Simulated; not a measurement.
**Hf2O3: one candidate structure**

Where does Hf2O3 go from the start given, Ga3Ni2 type (P-3m1, No. 164)?

Method: DFT PBE, scalar-relativistic, plane waves, PAW.

## (1) The starting structure

The structure is trigonal, space group P-3m1 (No. 164). The conventional cell has a = 3.842 Å, b = 3.842 Å, c = 4.639 Å, α = 90.00°, β = 90.00°, γ = 120.00°. Around Hf (site symmetry 3m) lie 8 O at 2.26 to 2.48 Å and 3 Hf at 2.56 Å. Around O (site symmetry -3m) lie 6 Hf at 2.31 Å. O (site symmetry 3m) has 5 Hf at 2.26 to 2.48 Å as nearest neighbours.

Coordinates:

```cif
data_structure
_symmetry_space_group_name_H-M 'P 1'
_symmetry_Int_Tables_number 1
_cell_length_a 3.8423
_cell_length_b 3.8423
_cell_length_c 4.6392
_cell_angle_alpha 90.000
_cell_angle_beta 90.000
_cell_angle_gamma 120.000
_cell_volume 59.31
loop_
_atom_site_label
_atom_site_type_symbol
_atom_site_fract_x
_atom_site_fract_y
_atom_site_fract_z
_atom_site_occupancy
Hf1 Hf 0.33333 0.66667 0.13800 1
Hf2 Hf 0.66667 0.33333 0.86200 1
O1 O 0.00000 0.00000 0.00000 1
O2 O 0.33333 0.66667 0.62500 1
O3 O 0.66667 0.33333 0.37500 1
```

## (2) Probe: one point at the start

Input file input.yaml:

```yaml
crystal:
  lattice:
    - [3.8422650991, 0.0, 0.0]
    - [-1.9211325495, 3.3274991838, 0.0]
    - [0.0, 0.0, 4.639180773]
  atoms:
    - { symbol: Hf, position: [0.3333333333, 0.6666666667, 0.138] }
    - { symbol: Hf, position: [0.6666666667, 0.3333333333, 0.862] }
    - { symbol: O, position: [0.0, 0.0, 0.0] }
    - { symbol: O, position: [0.3333333333, 0.6666666667, 0.625] }
    - { symbol: O, position: [0.6666666667, 0.3333333333, 0.375] }
basis:
  ecutwfc: 420
kpoints:
  mp_grid: { grid: [6, 6, 4] }
hamiltonian:
  xc: pbe
scf:
  occupations: { method: gaussian, width: 0.1 }
  lower_state_search: "off"
output:
  forces: true
  stress: true
  eigenvalues: true
```

Run with:

```bash
$ dft run input.yaml --threads 1 --pin off --max-ram 2560MiB --backend cpu --events-out ev --progress --plain --runs-dir out
```

What it wrote, cut to the lines that bear on the results:

```text
[...]
SCF converged after 8 iterations
Free energy (F): -33146.128928 eV
[...]
E sigma→0 (E₀):  -33146.120544 eV
Entropy (-TS):   -0.016768 eV (-3.354 meV/atom)
Fermi energy:    18.122269 eV
[...]
--- Forces (eV/Å), atoms counted from 1 ---
  atom   1  Hf     0.00000000     0.00000000     9.33348236
  atom   2  Hf    -0.00000000    -0.00000000    -9.33348236
  atom   3  O     -0.00000000     0.00000000     0.00000000
  atom   4  O     -0.00000000     0.00000000     4.39561667
  atom   5  O      0.00000000    -0.00000000    -4.39561667
[...]
--- Stress (GPa, compression-positive) ---
       15.573209       0.000000       0.000000
        0.000000      15.573209      -0.000000
        0.000000       0.000000     -19.966379
  P = ⅓ Tr σ = 3.7267 GPa (37.267 kbar)
--- Band table (eV; the first three rows and the last of 24) ---
[...]
```

It took 1.9 s on 1 thread of Intel Xeon 6975P-C (Granite Rapids), shared host; peak memory 0.4 GiB.

Read-out: pressure 3.7 GPa, largest force 9.33 eV/Å, gap on this mesh none (metal). With stress or forces this large, a rough relaxation on a coarse mesh goes ahead of the careful one.

## (3) Coarse relaxation

Edit input.yaml of step 2 so:

```diff
@@ -24 +24,6 @@
   eigenvalues: true
+relax:
+  adjacent_minimum: "off"
+  f_tol: 0.04
+  max_steps: 70
+  cell: { stress_tol: 0.4 }
```

Run with:

```bash
$ dft run input.yaml --threads 1 --pin off --max-ram 2560MiB --backend cpu --events-out ev --progress --plain --runs-dir out
```

What it wrote:

```text
Warning: RAYON_NUM_THREADS=1 ignored (pool sized by the plan → 1); use --threads N
Engine: dft, x86_64-unknown-linux-gnu
Pseudopotentials: kind: paw
Pseudopotential: Hf, paw, valence charge 26, recommended cutoff 420 eV (normal), Hf.paw
Pseudopotential: O, paw, valence charge 6, recommended cutoff 420 eV (normal), O.paw
Functional definition: PBE
  parameter kappa = 0.804
  parameter beta = 0.06672455060314922
  exchange = pbe_x(kappa = kappa, mu = beta*pi^2/3)
  correlation = pbe_c(beta = beta)
Crystal: 5 atoms, lattice volume = 59.313 Å³
Basis set: ecut = 420 eV, 1143 PW (Γ), exchange–correlation on 54×54×64 points (8 copies of the dense FFT grid, shifted against one another)
Bands: 42, of which v1, the nominal top of the filled ones, is band 35 counted from 1 (34 counted from 0)
Symmetry: 12 space group operations
Space group: P-3m1 (ITA 164), of the structure as read, at distance tolerance 3.9e-5 Å
k-points: 24 of 144
Non-local potential: Hf, projectors of the file, l = 0: 3, l = 1: 2, l = 2: 2, l = 3: 3
Non-local potential: O, projectors of the file, l = 0: 2, l = 1: 2, l = 2: 1
PAW form: soft (Blöchl's): semilocal exchange-correlation on the pseudo side does not see the compensation charge
PAW one-centre angular grid: Hf, 590 points (default); XC on 64 Gauss nodes
PAW one-centre angular grid: O, 110 points (default); XC on 64 Gauss nodes
Initial density: superposition of atomic densities (neutral atoms: chi_scale 0, normalization atom), corrected by the library's trained network
Initial wavefunctions: pseudopotential atomic-orbital guess
Functional: x = pbe(κ = 0.804, μ = 0.2195149727645171), c = pbe(β = 0.06672455060314922)
SCF iter   1: F=—  HF=-33146.132346 eV  |F-HF|=—  |Δ(HF+E_count)|=         —  Δρ=7.96e-3  dr2=2.42e-2  ethr=1.77e-3  ⟨swp⟩=5.6  Hψ=3325  notcnv=0  defer=10
preconditioner: auto → LDOS  [metal: Δε(μ)=0.063 eV  Ē_g=17.443 eV  σ=0.100 eV  W_gap=0.34  n_scr=22 (ndim 8)  ℏωp=39.2 eV  f_vac=0.080  D(μ)=3.28/eV (n_scr^D=22)  β→1.0]
SCF iter   2: F=—  HF=-33146.134990 eV  |F-HF|=—  |Δ(HF+E_count)|=   2.64e-3  Δρ=6.60e-3  dr2=2.27e-2  ethr=3.46e-5  ⟨swp⟩=2.0  Hψ=2166  notcnv=0  defer=42
SCF iter   3: F=—  HF=-33146.128699 eV  |F-HF|=—  |Δ(HF+E_count)|=   6.29e-3  Δρ=1.26e-3  dr2=6.65e-4  ethr=3.25e-5  ⟨swp⟩=2.0  Hψ=1876  notcnv=0  defer=42
SCF iter   4: F=—  HF=-33146.128862 eV  |F-HF|=—  |Δ(HF+E_count)|=   1.62e-4  Δρ=4.57e-4  dr2=6.61e-5  ethr=9.51e-7  ⟨swp⟩=2.1  Hψ=1623  notcnv=0  defer=42
SCF iter   5: F=—  HF=-33146.128922 eV  |F-HF|=—  |Δ(HF+E_count)|=   5.97e-5  Δρ=1.52e-4  dr2=8.27e-6  ethr=9.45e-8  ⟨swp⟩=2.0  Hψ=1758  notcnv=0  defer=42
SCF iter   6: F=—  HF=-33146.128928 eV  |F-HF|=—  |Δ(HF+E_count)|=   6.00e-6  Δρ=5.75e-5  dr2=8.15e-7  ethr=1.18e-8  ⟨swp⟩=2.8  Hψ=1831  notcnv=0  defer=42
SCF iter   7: F=—  HF=-33146.128928 eV  |F-HF|=—  |Δ(HF+E_count)|=   7.91e-7  Δρ=1.94e-5  dr2=1.84e-7  ethr=1.16e-9  ⟨swp⟩=2.0  Hψ=1811  notcnv=0  defer=42
SCF iter   8: F=-33146.128928 eV  HF=-33146.128928 eV  |F-HF|=3.46e-9  |Δ(HF+E_count)|=   5.46e-8  Δρ=5.60e-6  dr2=1.51e-8  ethr=1.43e-10  ⟨swp⟩=10.4  Hψ=4794  notcnv=0
SCF 1 converged in 8 iterations: F = -33146.128928 eV  dr2 = 1.51e-8
relax step   1: F+E_penalty+E_count = -33146.12892830 eV  Δ(F+E_penalty+E_count) = +0.000e0 eV  max|allowed force component| = 9.333e0 eV/Å  Δτ_max = 0.0000 Å  P = +3.727 GPa  Ω = 59.313 Å³  (8 SCF iters, dr2 threshold 1.00e-7 eV, accepted)
Crystal: 5 atoms, lattice volume = 59.220 Å³
Basis set: ecut = 420 eV, 1155 PW (Γ), exchange–correlation on 54×54×64 points (8 copies of the dense FFT grid, shifted against one another)
Initial density: handed on by an earlier stage of this run
Initial wavefunctions: those handed on with the density
iter 1 solved again at ethr=2.03e-3 eV; its pass at ethr=3.10e-3 eV (dr2=1.42e0 eV) is discarded
SCF iter   1: F=—  HF=-33150.236972 eV  |F-HF|=—  |Δ(HF+E_count)|=         —  Δρ=5.06e-2  dr2=1.44e0  ethr=2.03e-3  ⟨swp⟩=1.1  Hψ=5494  notcnv=0
preconditioner: auto → LDOS  [metal: Δε(μ)=0.037 eV  Ē_g=17.877 eV  σ=0.100 eV  W_gap=0.20  n_scr=22 (ndim 8)  ℏωp=39.2 eV  f_vac=0.067  D(μ)=3.70/eV (n_scr^D=40)  β→1.0]
SCF iter   2: F=—  HF=-33150.039389 eV  |F-HF|=—  |Δ(HF+E_count)|=   1.98e-1  Δρ=3.15e-2  dr2=6.62e-1  ethr=2.03e-3  ⟨swp⟩=3.6  Hψ=2161  notcnv=0
SCF iter   3: F=—  HF=-33149.843313 eV  |F-HF|=—  |Δ(HF+E_count)|=   1.96e-1  Δρ=5.42e-3  dr2=2.01e-2  ethr=9.46e-4  ⟨swp⟩=3.0  Hψ=2234  notcnv=0  defer=38
SCF iter   4: F=—  HF=-33149.839609 eV  |F-HF|=—  |Δ(HF+E_count)|=   3.70e-3  Δρ=2.19e-3  dr2=2.73e-3  ethr=2.87e-5  ⟨swp⟩=2.0  Hψ=1889  notcnv=0  defer=38
SCF iter   5: F=—  HF=-33149.839588 eV  |F-HF|=—  |Δ(HF+E_count)|=   2.04e-5  Δρ=9.65e-4  dr2=2.55e-4  ethr=3.90e-6  ⟨swp⟩=2.0  Hψ=1815  notcnv=0  defer=38
SCF iter   6: F=—  HF=-33149.839706 eV  |F-HF|=—  |Δ(HF+E_count)|=   1.17e-4  Δρ=3.19e-4  dr2=3.39e-5  ethr=3.64e-7  ⟨swp⟩=2.0  Hψ=1790  notcnv=0  defer=38
SCF iter   7: F=—  HF=-33149.839716 eV  |F-HF|=—  |Δ(HF+E_count)|=   1.00e-5  Δρ=8.67e-5  dr2=2.05e-6  ethr=4.84e-8  ⟨swp⟩=2.0  Hψ=1773  notcnv=0  defer=38
SCF iter   8: F=-33149.839718 eV  HF=-33149.839718 eV  |F-HF|=3.54e-9  |Δ(HF+E_count)|=   2.06e-6  Δρ=1.94e-5  dr2=1.58e-7  ethr=7.14e-10  ⟨swp⟩=10.1  Hψ=5087  notcnv=0
SCF 2 converged in 8 iterations: F = -33149.839718 eV  dr2 = 1.58e-7
relax step   2: F+E_penalty+E_count = -33149.83971759 eV  Δ(F+E_penalty+E_count) = -3.711e0 eV  max|allowed force component| = 4.031e0 eV/Å  Δτ_max = 0.1949 Å  P = -6.530 GPa  Ω = 59.220 Å³  energy of the carried Pulay correction = +3.812e-4 eV  (8 SCF iters, dr2 threshold 5.00e-7 eV, accepted)
Crystal: 5 atoms, lattice volume = 55.672 Å³
Basis set: ecut = 420 eV, 1095 PW (Γ), exchange–correlation on 54×54×64 points (8 copies of the dense FFT grid, shifted against one another)
iter 1 solved again at ethr=1.93e-3 eV; its pass at ethr=3.10e-3 eV (dr2=1.35e0 eV) is discarded
SCF iter   1: F=—  HF=-33151.428245 eV  |F-HF|=—  |Δ(HF+E_count)|=         —  Δρ=4.66e-2  dr2=1.36e0  ethr=1.93e-3  ⟨swp⟩=1.0  Hψ=4920  notcnv=0
preconditioner: auto → LDOS  [metal: Δε(μ)=0.025 eV  Ē_g=18.188 eV  σ=0.100 eV  W_gap=0.14  n_scr=22 (ndim 8)  ℏωp=40.4 eV  f_vac=0.041  D(μ)=1.83/eV (n_scr^D=20)  β→1.0]
SCF iter   2: F=—  HF=-33151.342409 eV  |F-HF|=—  |Δ(HF+E_count)|=   8.58e-2  Δρ=3.54e-2  dr2=1.06e0  ethr=1.93e-3  ⟨swp⟩=3.5  Hψ=2150  notcnv=0
SCF iter   3: F=—  HF=-33151.030697 eV  |F-HF|=—  |Δ(HF+E_count)|=   3.12e-1  Δρ=4.52e-3  dr2=9.69e-3  ethr=1.52e-3  ⟨swp⟩=3.0  Hψ=2231  notcnv=0  defer=37
SCF iter   4: F=—  HF=-33151.030124 eV  |F-HF|=—  |Δ(HF+E_count)|=   5.73e-4  Δρ=1.19e-3  dr2=6.67e-4  ethr=1.38e-5  ⟨swp⟩=2.0  Hψ=1890  notcnv=0  defer=37
SCF iter   5: F=—  HF=-33151.030081 eV  |F-HF|=—  |Δ(HF+E_count)|=   4.31e-5  Δρ=5.70e-4  dr2=1.17e-4  ethr=9.53e-7  ⟨swp⟩=2.0  Hψ=1814  notcnv=0  defer=37
SCF iter   6: F=—  HF=-33151.030141 eV  |F-HF|=—  |Δ(HF+E_count)|=   6.01e-5  Δρ=1.89e-4  dr2=2.17e-5  ethr=1.66e-7  ⟨swp⟩=2.0  Hψ=1794  notcnv=0  defer=37
SCF iter   7: F=—  HF=-33151.030147 eV  |F-HF|=—  |Δ(HF+E_count)|=   5.45e-6  Δρ=6.18e-5  dr2=2.14e-6  ethr=3.11e-8  ⟨swp⟩=2.0  Hψ=1615  notcnv=0  defer=37
SCF iter   8: F=-33151.030147 eV  HF=-33151.030147 eV  |F-HF|=1.31e-8  |Δ(HF+E_count)|=   3.17e-7  Δρ=1.73e-5  dr2=1.35e-7  ethr=7.14e-10  ⟨swp⟩=9.8  Hψ=4637  notcnv=0
SCF 3 converged in 8 iterations: F = -33151.030147 eV  dr2 = 1.35e-7
relax step   3: F+E_penalty+E_count = -33151.03014705 eV  Δ(F+E_penalty+E_count) = -1.190e0 eV  max|allowed force component| = 7.762e-1 eV/Å  Δτ_max = 0.1950 Å  P = +2.803 GPa  Ω = 55.672 Å³  energy of the carried Pulay correction = +1.538e-2 eV  (8 SCF iters, dr2 threshold 5.00e-7 eV, accepted)
[... 12 lines left out ...]
relax step   4: F+E_penalty+E_count = -33151.08345956 eV  Δ(F+E_penalty+E_count) = -5.331e-2 eV  max|allowed force component| = 3.477e-1 eV/Å  Δτ_max = 0.0329 Å  P = -0.186 GPa  Ω = 56.260 Å³  energy of the carried Pulay correction = +1.283e-2 eV  (7 SCF iters, dr2 threshold 5.00e-7 eV, accepted)
[... 10 lines left out ...]
relax step   5: F+E_penalty+E_count = -33151.10065052 eV  Δ(F+E_penalty+E_count) = -1.719e-2 eV  max|allowed force component| = 1.180e-1 eV/Å  Δτ_max = 0.0341 Å  P = +0.575 GPa  Ω = 56.068 Å³  energy of the carried Pulay correction = +1.366e-2 eV  (6 SCF iters, dr2 threshold 5.00e-7 eV, accepted)
[... 9 lines left out ...]
relax step   6: F+E_penalty+E_count = -33151.10094979 eV  Δ(F+E_penalty+E_count) = -2.993e-4 eV  max|allowed force component| = 4.391e-2 eV/Å  Δτ_max = 0.0031 Å  P = -0.088 GPa  Ω = 56.214 Å³  energy of the carried Pulay correction = +1.303e-2 eV  (5 SCF iters, dr2 threshold 5.00e-7 eV, accepted)
[... 8 lines left out ...]
relax step   7: F+E_penalty+E_count = -33151.10128644 eV  Δ(F+E_penalty+E_count) = -3.367e-4 eV  max|allowed force component| = 2.075e-3 eV/Å  Δτ_max = 0.0019 Å  P = -0.013 GPa  Ω = 56.188 Å³  energy of the carried Pulay correction = +1.314e-2 eV  (4 SCF iters, dr2 threshold 5.00e-7 eV, accepted)
Initial wavefunctions: pseudopotential atomic-orbital guess (no wavefunctions were taken with the density)
iter 1 solved again at ethr=3.78e-8 eV; its pass at ethr=3.10e-3 eV (dr2=2.64e-5 eV) is discarded
SCF iter   1: F=—  HF=-33151.091419 eV  |F-HF|=—  |Δ(HF+E_count)|=         —  Δρ=3.99e-4  dr2=1.27e-5  ethr=3.78e-8  ⟨swp⟩=4.1  Hψ=6342  notcnv=0
preconditioner: auto → LDOS  [metal: Δε(μ)=0.025 eV  Ē_g=18.154 eV  σ=0.100 eV  W_gap=0.14  n_scr=22 (ndim 8)  ℏωp=40.2 eV  f_vac=0.040  D(μ)=2.12/eV (n_scr^D=20)  β→1.0]
SCF iter   2: F=—  HF=-33151.091474 eV  |F-HF|=—  |Δ(HF+E_count)|=   5.44e-5  Δρ=1.90e-4  dr2=1.39e-5  ethr=1.82e-8  ⟨swp⟩=2.5  Hψ=1896  notcnv=0
SCF iter   3: F=—  HF=-33151.091464 eV  |F-HF|=—  |Δ(HF+E_count)|=   9.46e-6  Δρ=4.42e-5  dr2=4.46e-7  ethr=1.82e-8  ⟨swp⟩=2.0  Hψ=1854  notcnv=0
SCF iter   4: F=—  HF=-33151.091467 eV  |F-HF|=—  |Δ(HF+E_count)|=   3.02e-6  Δρ=1.30e-5  dr2=4.71e-8  ethr=6.37e-10  ⟨swp⟩=2.0  Hψ=1854  notcnv=0
SCF iter   5: F=—  HF=-33151.091467 eV  |F-HF|=—  |Δ(HF+E_count)|=   1.65e-8  Δρ=3.65e-6  dr2=5.32e-9  ethr=6.72e-11  ⟨swp⟩=2.0  Hψ=1853  notcnv=0
SCF iter   6: F=-33151.091467 eV  HF=-33151.091467 eV  |F-HF|=6.77e-10  |Δ(HF+E_count)|=   1.06e-9  Δρ=1.54e-6  dr2=1.35e-9  ethr=4.57e-12  ⟨swp⟩=4.9  Hψ=4001  notcnv=0
SCF 8 converged in 6 iterations: F = -33151.091467 eV  dr2 = 1.35e-9
relax step   8: F+E_penalty+E_count = -33151.09146741 eV  Δ(F+E_penalty+E_count) = +9.819e-3 eV  max|allowed force component| = 9.010e-4 eV/Å  Δτ_max = 0.0000 Å  P = -0.317 GPa  Ω = 56.188 Å³  stress off target by 3.85e-1 GPa  SCF on the basis re-selected at this cell (its energy is not comparable with the rows above)  (6 SCF iters)
basis re-selected at this cell: Δ(F+E_penalty+E_count) = +9.819e-3 eV, ΔP = -0.304 GPa vs the last step (what re-selecting the basis moved, of the pressure what is left beyond the Pulay correction that the steps carried, after the strain that the cell walked since its last selection, with what the two solves' SCF thresholds leave and, on support functions, any second-order correction that the steps lacked; it is no measure of the basis error at this ecutwfc). This SCF's stress stands 3.85e-1 GPa from its target on what of the cell is left free (relax.cell.stress_tol is 4.00e-1 GPa) and its largest allowed force component is 9.01e-4 eV/Å (relax.f_tol is 4.00e-2 eV/Å): within both
SCF converged after 6 iterations
Free energy (F): -33151.091467 eV
Harris-Foulkes:  -33151.091467 eV  (|F-HF|=6.77e-10)
Internal energy: -33151.080847 eV  (E = F + TS)
E sigma→0 (E₀):  -33151.086157 eV
Entropy (-TS):   -0.010620 eV (-2.124 meV/atom)
Fermi energy:    20.935190 eV
--- Per-component energies (eV) ---
  E_band       = 211.342534
  E_kinetic    = 1375.303887
  E_local      = -10863.179965  (includes V_loc(G=0)·N_el)
  E_nonlocal   = -2344.629578
  E_hartree    = 5056.908746
  E_xc         = -822.272644
  E_vxc        = -816.699786  (∫ρ·V_xc dr)
  E_paw        = -14326.597743  (= ΣΔE_a)
  E_vpaw       = 2746.720751  (= ΣTr[D̂ρ^β])
  E_aug_tail   = 0.007410  (compensation charges beyond the density's cutoff)
  E_ewald      = -11226.620959
  E_smearing   = -0.010620  (= −TS)
  E_closure    = -0.000000  (closes the sum)
  Σ components = -33151.091467   (vs F -33151.091467, Δ=0.00e0)
--- Forces (eV/Å), atoms counted from 1 ---
  atom   1  Hf    -0.00000000     0.00000000     0.00060962
  atom   2  Hf     0.00000000    -0.00000000    -0.00060962
  atom   3  O      0.00000000     0.00000000     0.00000000
  atom   4  O     -0.00000000     0.00000000    -0.00090102
  atom   5  O      0.00000000    -0.00000000     0.00090102
  max |Σ_I F_I| component: 9.25e-18 eV/Å
--- Stress (GPa, compression-positive) ---
       -0.283738       0.000000      -0.000000
        0.000000      -0.283738       0.000000
       -0.000000       0.000000      -0.384791
  P = ⅓ Tr σ = -0.3174 GPa (-3.174 kbar)
--- Band table (eV; the first three rows and the last of 24) ---
  k-point 0: bands = ["-42.4836", "-42.3827", "-11.6214", "-11.2828", "-11.2828", "-10.9699", "-10.9699", "-10.8642", "-1.1067", "-0.1450", "1.5944", "7.6030", "7.6463", "7.6463", "7.6619", "7.6619", "7.6621", "7.6694", "7.6694", "7.6736", "7.6752", "7.6752", "7.6801", "7.6829", "7.7116", "12.5838", "12.5838", "13.6195", "13.6195", "14.2335", "14.6994", "16.3184", "16.5534", "16.5534", "19.6718", "19.6718", "21.6346", "23.2349", "24.3364", "24.3364", "25.1187", "26.1837"]
  k-point 1: bands = ["-42.4765", "-42.3898", "-11.5573", "-11.2567", "-11.2567", "-11.0058", "-10.9958", "-10.9958", "-0.7901", "-0.0399", "1.5703", "7.6238", "7.6378", "7.6378", "7.6485", "7.6485", "7.6631", "7.6648", "7.6792", "7.6871", "7.6871", "7.6908", "7.6913", "7.6913", "7.7388", "12.3122", "12.3122", "13.0941", "13.7259", "13.7259", "14.3123", "15.6594", "16.4493", "16.4493", "20.4648", "20.4648", "22.5659", "24.3448", "24.3448", "24.8763", "25.8395", "26.0498"]
  k-point 2: bands = ["-42.4680", "-42.3983", "-11.4277", "-11.2239", "-11.2239", "-11.2109", "-11.0284", "-11.0284", "-0.3732", "-0.0234", "1.5494", "7.6333", "7.6333", "7.6424", "7.6424", "7.6555", "7.6637", "7.6642", "7.6781", "7.6792", "7.6976", "7.6976", "7.7037", "7.7037", "7.7809", "12.1091", "12.1091", "12.1913", "13.7061", "13.7370", "13.7370", "15.3221", "16.4331", "16.4331", "21.3835", "21.3835", "23.9281", "24.1646", "24.1646", "24.8629", "25.9120", "25.9120"]
  k-point 23: bands = ["-42.4281", "-42.4281", "-11.7163", "-11.7163", "-11.4372", "-11.0597", "-10.8536", "-10.8536", "0.4839", "0.4839", "1.1431", "7.6167", "7.6167", "7.6342", "7.6342", "7.6492", "7.6602", "7.6690", "7.6690", "7.6857", "7.6884", "7.6884", "7.7026", "7.7042", "7.7042", "11.6237", "11.6237", "13.0662", "13.8358", "13.8358", "15.3812", "15.8390", "16.3507", "16.3507", "20.8564", "22.1004", "23.3309", "23.5815", "23.5815", "24.4987", "24.4987", "25.5626"]
--- Relaxed structure (7 steps of the walk, 7 accepted, 1 SCFs on fresh bases) ---
  F+E_penalty+E_count = -33151.09146741 eV   max|allowed force component| = 9.010e-4 eV/Å   (the final SCF, on the basis selected at the relaxed cell)
  cell:  # Å, volume = 56.1878 Å³
    - [3.788300237827298, -2.846203273036876e-11, 1.032948621662777e-33]
    - [-1.894150118889, 3.2807642431353017, -4.869839612267002e-18]
    - [-5.100925695484889e-29, -6.789503181996408e-18, 4.520875142270143]
  atoms:
    - { symbol: Hf, position: [0.33333333333333326, 0.6666666666666666, 0.21623436070615293] }
    - { symbol: Hf, position: [0.6666666666666665, 0.33333333333333326, 0.783765639293847] }
    - { symbol: O, position: [-1.9549067760802618e-34, -1.4035706268077965e-34, -1.514411794124339e-18] }
    - { symbol: O, position: [0.33333333333333326, 0.6666666666666666, 0.7032090696719354] }
    - { symbol: O, position: [0.6666666666666665, 0.33333333333333326, 0.2967909303280644] }
```

Wall time 15 s (1 thread of Intel Xeon 6975P-C (Granite Rapids), shared host); peak memory 0.43 GiB.

Relaxation path:

```csv
step,E - E(step 1) (eV/cell),largest force component (eV/Å),pressure (GPa),volume (Å³)
1,0.0000,9.3335,3.73,59.31
2,-3.7108,4.0311,-6.53,59.22
3,-4.9012,0.7762,2.80,55.67
4,-4.9545,0.3477,-0.19,56.26
5,-4.9717,0.1180,0.58,56.07
6,-4.9720,0.0439,-0.09,56.21
7,-4.9724,0.0021,-0.01,56.19
8,-4.9625,0.0009,-0.32,56.19
```

Step 1 is the start. Step 8 repeats the geometry before it on a plane-wave basis chosen anew for that cell, so its energy need not be comparable with the rows above.

|  | before | after | change |
| --- | --- | --- | --- |
| a (Å) | 3.842 | 3.788 | -1.4 % |
| b (Å) | 3.842 | 3.788 | -1.4 % |
| c (Å) | 4.639 | 4.521 | -2.6 % |
| volume (Å³/atom) | 11.86 | 11.24 | -5.3 % |
| shortest distance (Å) | 2.259 | 2.202 | -2.6 % |
| space group (0.01 Å) | P-3m1 | P-3m1 | same |

Forces and stress were held to the start's 12 operations: a distortion of lower symmetry was not tested.

(Part 1 of 2 ends here.)
